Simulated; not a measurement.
# SiRu3N: one candidate of a structure search, part 2 of 2

The task: take a trial cell of SiRu3N to zero force and stress.

DFT PBE, scalar-relativistic, plane waves, PAW. Earlier steps stand in the parts before.

### Step 4. Full relaxation

The end of the coarse run is made exact in the group found at a tolerance of 0.06 Å and reduced to its primitive cell. The moments had died out, so spin is switched off.

input.yaml reads:

```yaml
crystal:
  lattice:
    - [3.9789801645, 0.0, 0.0]
    - [0.0, 3.9789801645, 0.0]
    - [0.0, 0.0, 3.9789801645]
  atoms:
    - { symbol: Si, position: [0.5, 0.5, 0.5] }
    - { symbol: Ru, position: [0.5, 0.0, 0.0] }
    - { symbol: Ru, position: [0.0, 0.5, 0.0] }
    - { symbol: Ru, position: [0.0, 0.0, 0.5] }
    - { symbol: "N", position: [0.0, 0.0, 0.0] }
basis:
  ecutwfc: 420
kpoints:
  mp_grid: { grid: [10, 10, 10] }
hamiltonian:
  xc: pbe
scf:
  occupations: { method: gaussian, width: 0.1 }
output:
  forces: true
  stress: true
  eigenvalues: true
  write_density: true
  write_potential: true
  elf: true
  volumetric_format: npy
relax:
  adjacent_minimum: "off"
  f_tol: 0.01
  max_steps: 80
  cell: { stress_tol: 0.05 }
```

Started as:

```console
> dft run input.yaml --threads 1 --pin off --max-ram 2048MiB --backend cpu --events-out ev --progress --plain --runs-dir out
```

Standard output (excerpt; [...] marks lines left out):

```text
Warning: RAYON_NUM_THREADS=1 ignored (pool sized by the plan → 1); use --threads N
[...]
Pseudopotentials: kind: paw
Pseudopotential: Si, paw, valence charge 4, recommended cutoff 420 eV (normal), Si.paw
Pseudopotential: Ru, paw, valence charge 16, recommended cutoff 420 eV (normal), Ru.paw
Pseudopotential: N, paw, valence charge 5, recommended cutoff 420 eV (normal), N.paw
Functional definition: PBE
[...]
Crystal: 5 atoms, lattice volume = 62.996 Å³
Basis set: ecut = 420 eV, 1237 PW (Γ), exchange–correlation on 54×54×54 points (8 copies of the dense FFT grid, shifted against one another)
Bands: 35, of which v1, the nominal top of the filled ones, is band 29 counted from 1 (28 counted from 0)
Symmetry: 48 space group operations
Space group: Pm-3m (ITA 221), of the structure as read, at distance tolerance 4.0e-5 Å
k-points: 56 of 1000
[...]
  atom   4  Ru     0.00000000     0.00000000    -0.00000000
  atom   5  N     -0.00000000    -0.00000000     0.00000000
[...]
--- Stress (GPa, compression-positive) ---
        0.018655       0.000000       0.000000
        0.000000       0.018655       0.000000
        0.000000       0.000000       0.018655
  P = ⅓ Tr σ = 0.0187 GPa (0.187 kbar)
--- Band table (eV; the first three rows and the last of 56) ---
[...]
--- Relaxed structure (1 steps of the walk, 1 accepted, 1 SCFs on fresh bases) ---
  F+E_penalty+E_count = -18654.96581061 eV   max|allowed force component| = 1.136e-28 eV/Å   (the final SCF, on the basis selected at the relaxed cell)
  cell:  # Å, volume = 62.9963 Å³
    - [3.9789801645, 0.0, 0.0]
    - [0.0, 3.9789801645, 0.0]
    - [0.0, 0.0, 3.9789801645]
  atoms:
    - { symbol: Si, position: [0.49999999999999994, 0.49999999999999994, 0.49999999999999994] }
    - { symbol: Ru, position: [0.49999999999999994, 0.0, 0.0] }
    - { symbol: Ru, position: [0.0, 0.49999999999999994, 0.0] }
    - { symbol: Ru, position: [0.0, 0.0, 0.49999999999999994] }
    - { symbol: N, position: [0.0, 0.0, 0.0] }
```

Run time: 27 s. Hardware: 1 thread of Arm Neoverse N1, shared host; peak memory 0.39 GiB.

Step by step:

```csv
step,energy from step 1 (eV/cell),largest force component (eV/Å),pressure (GPa),volume (Å³)
1,0.0000,0.0000,0.02,63.00
2,0.0000,0.0000,0.02,63.00
```

Step 1 is the start. Step 2 repeats the geometry before it on a plane-wave basis chosen anew for that cell, so its energy need not be comparable with the rows above.

|  | before | after | change |
| --- | --- | --- | --- |
| a (Å) | 3.979 | 3.979 | 0.0 % |
| b (Å) | 3.979 | 3.979 | 0.0 % |
| c (Å) | 3.979 | 3.979 | 0.0 % |
| volume (Å³/atom) | 12.60 | 12.60 | 0.0 % |
| shortest distance (Å) | 1.989 | 1.989 | 0.0 % |
| space group (0.01 Å) | Pm-3m | Pm-3m | same |

Forces and stress were held to the start's 48 operations: a distortion of lower symmetry was not tested.

Density in a lattice plane of the grid's cell (edges 3.98 and 3.98 Å, at 0.000 of the third edge), which holds Ru and N.

Ten even steps from '0' (0.13 e/Å³) to '9' (10.09 e/Å³):
```
332110013579997531001123
222100002357875320000122
111000001234443210000011
000000000011111000000000
000000000000000000000000
111000000000000000000011
443210000000000000001234
775420000000000000002457
997531000000000000013579
998631000000000000013689
997531000000000000013579
775420000000000000002457
443210000000000000001234
111000000000000000000011
000000000000000000000000
000000000011111000000000
111000001234443210000011
222100002357875320000122
332110013579997531001123
333210013689998631001233
```
Columns run along the first of these edges and rows up along the second, over one cell in 24 and 20 even steps from the bottom left corner. Atoms in the plane (fractional): Ru at (0.50, 0.00), Ru at (0.00, 0.50), N at (0.00, 0.00).

ELF in the same plane.

Ten even steps from ' ' (0.00) to '@' (0.80):
```
::==##@@%%**::==**%%##++==++##%%**==::**%%@@##==
##%%@@@@%%++::--++##%%%%##%%%%##++--::++%%@@@@%%
@@@@@@%%**==::::==**##%%%%%%##**==::::==**%%@@@@
******++==--::::--==++++**++++==--::::--==++****
::::::::::::--------------------------::::::::::
======--::::--------::::::::::--------::::--====
######**==----------::::::::::----------==**####
##%%%%##**==--::::::::::::::::::::::--==**##%%%%
==++##%%##++--::::::::::::::::::::::--++##%%##++
..--**####++--::::::::::::::::::::::--++####**--
==++##%%##++--::::::::::::::::::::::--++##%%##++
##%%%%##**==--::::::::::::::::::::::--==**##%%%%
######**==----------::::::::::----------==**####
======--::::--------::::::::::--------::::--====
::::::::::::--------------------------::::::::::
******++==--::::--==++++**++++==--::::--==++****
@@@@@@%%**==::::==**##%%%%%%##**==::::==**%%@@@@
##%%@@@@%%++::--++##%%%%##%%%%##++--::++%%@@@@%%
::==##@@%%**::==**%%##++==++##%%**==::**%%@@##==
  ..++%%%%**::==**##**--..--**##**==::**%%%%++..
```
Columns run along the first of these edges and rows up along the second, over one cell in 24 and 20 even steps from the bottom left corner. Atoms in the plane (fractional): Ru at (0.50, 0.00), Ru at (0.00, 0.50), N at (0.00, 0.00).

Both are smooth fields of the valence electrons: close to the nuclei they are not physical.

Maxima of ELF outside the ion cores: 0.80 in the shell around N, 0.6 Å from N; 0.66 in the shell around Si, 0.9 Å from Si.

### Step 5. Outcome

This closing draws on all 2 parts. Changes of volume or cell count from the first structure of part 1.

```
                                                              quantity                                                                      value
                                symmetry at the end (tolerance 0.05 Å)                                                space group Pm-3m (No. 221)
                                                     conventional cell  a = 3.979 Å, b = 3.979 Å, c = 3.979 Å, α = 90.00°, β = 90.00°, γ = 90.00°
                                                                volume                                                              12.60 Å³/atom
energy over the elements (uncorrected; H, N, O, F and Cl as molecules)                                                              +0.19 eV/atom
                                                       gap on the mesh                                                               none (metal)
```

What this shows: The space group Pm-3m (No. 221) is kept, and the volume per atom grows by 11.3 % from the first guess. With a positive formation energy it can't be a ground state. No finished test with a distortion of lower symmetry is shown, so the end may be a saddle point. A spin-polarised run here lost its starting moments, which speaks against magnetism, though one start doesn't rule it out. Other magnetic orders were not searched.
